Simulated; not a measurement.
# LiF: LDA, GGA and meta-GGA on one cell

How much do pressure and electronic structure of LiF hang on the functional? The cell is held and solved under LDA, PBEsol, r²SCAN. Some runs scale the volume too.

Method: DFT, scalar-relativistic, functionals as named in each step.

1 further run of the same task is left out (set aside as unsound or not needed).

## Step 1: The system as given

Symmetry: F-43m, No. 216, cubic system. Conventional cell: a = 4.365 Å, b = 4.365 Å, c = 4.365 Å, α = 90.00°, β = 90.00°, γ = 90.00°. Li (site symmetry -43m) has 4 F at 1.89 Å as nearest neighbours. Around F (site symmetry -43m) lie 4 Li at 1.89 Å.

Structure file:

```
CELL_PARAMETERS angstrom
0.00000 2.18257 2.18257
2.18257 0.00000 2.18257
2.18257 2.18257 0.00000
ATOMIC_POSITIONS crystal
Li 0.00000 0.00000 0.00000
F 0.25000 0.25000 0.25000
```

Atoms are numbered in the order of the input: Li1, F2.

## Step 2: LDA, LAPW

input.yaml

```yaml
crystal:
  lattice:
    - [0.0, 2.1825652598, 2.1825652598]
    - [2.1825652598, 0.0, 2.1825652598]
    - [2.1825652598, 2.1825652598, 0.0]
  atoms:
    - { symbol: Li, position: [0.0, 0.0, 0.0] }
    - { symbol: F, position: [0.25, 0.25, 0.25] }
kpoints:
  mp_grid: { grid: [16, 16, 16] }
  band_path:
    path:
      - [0.0, 0.0, 0.0]
      - [-0.5, -0.5, 0.0]
      - [-0.375, -0.375, 0.25]
      - [-0.375, 0.0, 0.375]
      - [0.0, 0.0, 0.0]
      - [0.0, 0.0, 0.5]
      - [-0.5, -0.25, 0.25]
      - [-0.5, -0.5, 0.0]
    npoints: 5
scf:
  occupations: { method: fermi_dirac, width: 0.03 }
hamiltonian:
  xc: lda
  pseudopotentials: { kind: all_electron, lapw: { basis_error: 0.0005 } }
output:
  forces: true
  stress: true
  eigenvalues: true
```

Started as:

```console
$ dft run input.yaml --threads 1 --pin off --max-ram 2048MiB --backend cpu --events-out ev --progress --plain --runs-dir out
```

What it wrote (excerpt; [...] marks lines left out):

```text
LAPW: plane waves up to 9.549 Å⁻¹, error target 5.0e-4 eV per atom; small_component_spin mean_spin; Li in spheres of 0.847 Å, 3 of its electrons in bands, Dirac shells []; F in spheres of 1.043 Å, 7 of its electrons in bands, Dirac shells []
[...]
Pseudopotentials: kind: all_electron
Pseudopotential: Li, LAPW, valence charge 3, Koelling and Harmon's equation, gaussian nucleus
Pseudopotential: F, LAPW, valence charge 7, Koelling and Harmon's equation, gaussian nucleus
Functional definition: SPW92
[...]
Crystal: 2 atoms, lattice volume = 20.794 Å³
Basis set: ecut = 347.39566961029783 eV, 331 PW (Γ), exchange–correlation at level 2
Bands: 9, of which v1, the nominal top of the filled ones, is band 5 counted from 1 (4 counted from 0)
Symmetry: 24 space group operations
Space group: F-43m (ITA 216), of the structure as read, at distance tolerance 2.7e-5 Å
k-points: 145 of 4096 (time reversal used)
[...]
SCF iter   1: F=—  HF=-2909.707501 eV  |F-HF|=—  |Δ(HF+E_count)|=         —  Δρ=5.88e-2  dr2=8.38e-1  ethr=8.39e-3  ⟨swp⟩=2.0  Hψ=9155  notcnv=0
[...]
SCF iter   6: F=-2909.014493 eV  HF=-2909.014493 eV  |F-HF|=6.19e-9  |Δ(HF+E_count)|=   1.39e-6  Δρ=1.04e-5  dr2=2.93e-8  ethr=9.18e-8  ⟨swp⟩=2.0  Hψ=3335  notcnv=0
[...]
NSCF: frozen V_eff on 36 k-points
SCF converged after 6 iterations
Free energy (F): -2909.014493 eV
[...]
E sigma→0 (E₀):  -2909.014493 eV
Fermi energy:    2.036925 eV
[...]
--- Forces (eV/Å), atoms counted from 1 ---
  atom   1  Li     0.00000000    -0.00000000    -0.00000000
  atom   2  F     -0.00000000     0.00000000     0.00000000
[...]
--- Stress (GPa, compression-positive) ---
       -5.669757      -0.000000      -0.000000
       -0.000000      -5.669757       0.000000
       -0.000000       0.000000      -5.669757
  P = ⅓ Tr σ = -5.6698 GPa (-56.698 kbar)
--- Band table (eV; the first three rows and the last of 145) ---
  k-point 0: bands = ["-41.0032", "-20.5324", "-1.6847", "-1.6847", "-1.6847", "5.6367", "16.9120", "16.9120", "16.9120"]
[...]
```

Wall time 19 s (1 thread, shared host).

Read from it: pressure -5.67 GPa; gap 7.32 eV, direct at Γ.

## Step 3: LDA, PAW

Changes to input.yaml since step 2:

```diff
@@ -25,3 +25,3 @@
   xc: lda
-  pseudopotentials: { kind: all_electron, lapw: { basis_error: 0.0005 } }
+  pseudopotentials: { kind: paw }
 output:
@@ -30 +30,6 @@
   eigenvalues: true
+  efg: { contact_densities: true }
+  write_density: true
+  write_potential: true
+  elf: true
+  volumetric_format: npy
```

Started as:

```console
$ dft run input.yaml --threads 1 --pin off --max-ram 2048MiB --backend cpu --events-out ev --progress --plain --runs-dir out
```

What it wrote (excerpt; [...] marks lines left out):

```text
[...]
Pseudopotentials: kind: paw
Pseudopotential: Li, paw, valence charge 3, recommended cutoff 420 eV (normal)
Pseudopotential: F, paw, valence charge 7, recommended cutoff 420 eV (normal)
[... 1 set-up line as earlier in the session ...]
[...]
Crystal: 2 atoms, lattice volume = 20.794 Å³
Basis set: ecut = 420 eV, 411 PW (Γ)
Bands: 9, of which v1, the nominal top of the filled ones, is band 5 counted from 1 (4 counted from 0)
[... 2 set-up lines as earlier in the session ...]
k-points: 145 of 4096 (time reversal used)
[...]
SCF iter   1: F=—  HF=-998.557651 eV  |F-HF|=—  |Δ(HF+E_count)|=         —  Δρ=1.90e-2  dr2=5.36e-2  ethr=1.77e-3  ⟨swp⟩=4.8  Hψ=8200  notcnv=0
[...]
SCF iter   6: F=-998.537144 eV  HF=-998.537144 eV  |F-HF|=3.79e-11  |Δ(HF+E_count)|=   3.05e-9  Δρ=1.14e-6  dr2=9.98e-11  ethr=5.19e-11  ⟨swp⟩=3.9  Hψ=5601  notcnv=0
[...]
E sigma→0 (E₀):  -998.537144 eV
Fermi energy:    2.136531 eV
[...]
--- Forces (eV/Å), atoms counted from 1 ---
  atom   1  Li     0.00000000    -0.00000000     0.00000000
  atom   2  F      0.00000000    -0.00000000     0.00000000
[...]
--- Stress (GPa, compression-positive) ---
       -5.755679      -0.000000      -0.000000
       -0.000000      -5.755679       0.000000
       -0.000000       0.000000      -5.755679
  P = ⅓ Tr σ = -5.7557 GPa (-57.557 kbar)
--- PAW observables at the nuclei: V_zz in 10²¹ V/m², potentials from the cell's mean, atoms counted from 1 ---
  atom   1  Li V_zz =    -0.000000   η = 0.0000   by run symmetry: forbidden
            electrostatic potential = -163.836673 V   contact ρ = 91.368333 e/Å³
  atom   2  F  V_zz =    +0.000000   η = 0.0000   by run symmetry: forbidden
            electrostatic potential = -732.638385 V   contact ρ = 3083.404241 e/Å³
--- Band table (eV; the first three rows and the last of 145) ---
  k-point 0: bands = ["-40.8850", "-20.4402", "-1.5925", "-1.5925", "-1.5925", "5.7433", "17.0050", "17.0050", "17.0050"]
[...]
```

Run time: 5 s. Hardware: 1 thread, shared host.

Read from it: pressure -5.76 GPa; gap 7.34 eV, direct at Γ.

## Step 4: LDA, LAPW, volume × 0.96

input.yaml

```yaml
crystal:
  lattice:
    - [0.0, 2.1530675187, 2.1530675187]
    - [2.1530675187, 0.0, 2.1530675187]
    - [2.1530675187, 2.1530675187, 0.0]
  atoms:
    - { symbol: Li, position: [0.0, 0.0, 0.0] }
    - { symbol: F, position: [0.25, 0.25, 0.25] }
kpoints:
  mp_grid: { grid: [16, 16, 16] }
scf:
  occupations: { method: fermi_dirac, width: 0.03 }
hamiltonian:
  xc: lda
  pseudopotentials: { kind: all_electron, lapw: { basis_error: 0.0005 } }
output:
  forces: true
  stress: true
  eigenvalues: true
```

Started as:

```console
$ dft run input.yaml --threads 1 --pin off --max-ram 2048MiB --backend cpu --events-out ev --progress --plain --runs-dir out
```

What it wrote (excerpt; [...] marks lines left out):

```text
LAPW: plane waves up to 9.690 Å⁻¹, error target 5.0e-4 eV per atom; small_component_spin mean_spin; Li in spheres of 0.836 Å, 3 of its electrons in bands, Dirac shells []; F in spheres of 1.029 Å, 7 of its electrons in bands, Dirac shells []
[...]
[... 4 set-up lines as earlier in the session ...]
[...]
Crystal: 2 atoms, lattice volume = 19.962 Å³
Basis set: ecut = 357.7578467580512 eV, 331 PW (Γ), exchange–correlation at level 2
Bands: 9, of which v1, the nominal top of the filled ones, is band 5 counted from 1 (4 counted from 0)
[... 2 set-up lines as earlier in the session ...]
k-points: 145 of 4096 (time reversal used)
[...]
SCF iter   1: F=—  HF=-2909.727622 eV  |F-HF|=—  |Δ(HF+E_count)|=         —  Δρ=6.09e-2  dr2=8.41e-1  ethr=8.42e-3  ⟨swp⟩=2.0  Hψ=9176  notcnv=0
[...]
SCF iter   6: F=-2909.039477 eV  HF=-2909.039477 eV  |F-HF|=4.76e-9  |Δ(HF+E_count)|=   1.18e-6  Δρ=8.87e-6  dr2=1.95e-8  ethr=8.46e-8  ⟨swp⟩=2.0  Hψ=3335  notcnv=0
[...]
SCF converged after 6 iterations
Free energy (F): -2909.039477 eV
[...]
E sigma→0 (E₀):  -2909.039477 eV
Fermi energy:    2.380767 eV
[...]
--- Forces (eV/Å), atoms counted from 1 ---
  atom   1  Li     0.00000000    -0.00000000    -0.00000000
  atom   2  F     -0.00000000     0.00000000    -0.00000000
[...]
--- Stress (GPa, compression-positive) ---
       -3.885751       0.000000      -0.000000
        0.000000      -3.885751       0.000000
       -0.000000       0.000000      -3.885751
  P = ⅓ Tr σ = -3.8858 GPa (-38.858 kbar)
--- Band table (eV; the first three rows and the last of 145) ---
  k-point 0: bands = ["-40.6495", "-20.3550", "-1.4474", "-1.4474", "-1.4474", "6.0894", "17.4900", "17.4900", "17.4900"]
[...]
```

Run time: 18 s. Hardware: 1 thread, shared host.

In short: pressure -3.89 GPa; gap on the k mesh 7.54 eV.

## Step 5: LDA, PAW, volume × 0.96

Changes to input.yaml since step 4:

```diff
@@ -14,3 +14,3 @@
   xc: lda
-  pseudopotentials: { kind: all_electron, lapw: { basis_error: 0.0005 } }
+  pseudopotentials: { kind: paw }
 output:
@@ -19 +19,6 @@
   eigenvalues: true
+  efg: { contact_densities: true }
+  write_density: true
+  write_potential: true
+  elf: true
+  volumetric_format: npy
```

Started as:

```console
$ dft run input.yaml --threads 1 --pin off --max-ram 2048MiB --backend cpu --events-out ev --progress --plain --runs-dir out
```

What it wrote (excerpt; [...] marks lines left out):

```text
[...]
[... 4 set-up lines as earlier in the session ...]
[...]
Crystal: 2 atoms, lattice volume = 19.962 Å³
Basis set: ecut = 420 eV, 387 PW (Γ)
Bands: 9, of which v1, the nominal top of the filled ones, is band 5 counted from 1 (4 counted from 0)
[... 2 set-up lines as earlier in the session ...]
k-points: 145 of 4096 (time reversal used)
[...]
SCF iter   1: F=—  HF=-998.583169 eV  |F-HF|=—  |Δ(HF+E_count)|=         —  Δρ=1.94e-2  dr2=5.35e-2  ethr=1.77e-3  ⟨swp⟩=4.8  Hψ=8187  notcnv=0
[...]
SCF iter   6: F=-998.562529 eV  HF=-998.562529 eV  |F-HF|=6.50e-11  |Δ(HF+E_count)|=   9.87e-9  Δρ=1.81e-6  dr2=1.52e-10  ethr=1.59e-10  ⟨swp⟩=4.0  Hψ=5863  notcnv=0
[...]
E sigma→0 (E₀):  -998.562529 eV
Fermi energy:    2.484614 eV
[...]
--- Forces (eV/Å), atoms counted from 1 ---
  atom   1  Li     0.00000000     0.00000000     0.00000000
  atom   2  F      0.00000000    -0.00000000     0.00000000
[...]
--- Stress (GPa, compression-positive) ---
       -3.994912       0.000000      -0.000000
       -0.000000      -3.994912       0.000000
       -0.000000       0.000000      -3.994912
  P = ⅓ Tr σ = -3.9949 GPa (-39.949 kbar)
--- PAW observables at the nuclei: V_zz in 10²¹ V/m², potentials from the cell's mean, atoms counted from 1 ---
  atom   1  Li V_zz =    +0.000000   η = 0.0000   by run symmetry: forbidden
            electrostatic potential = -164.244193 V   contact ρ = 91.406484 e/Å³
  atom   2  F  V_zz =    -0.000000   η = 0.0000   by run symmetry: forbidden
            electrostatic potential = -732.880603 V   contact ρ = 3083.298922 e/Å³
--- Band table (eV; the first three rows and the last of 145) ---
  k-point 0: bands = ["-40.5280", "-20.2593", "-1.3509", "-1.3509", "-1.3509", "6.2006", "17.5872", "17.5872", "17.5872"]
[...]
```

Run time: 4.9 s. Hardware: 1 thread, shared host.

This run gives: pressure -3.99 GPa; gap on the k mesh 7.55 eV.

[end of part 1 of 2]
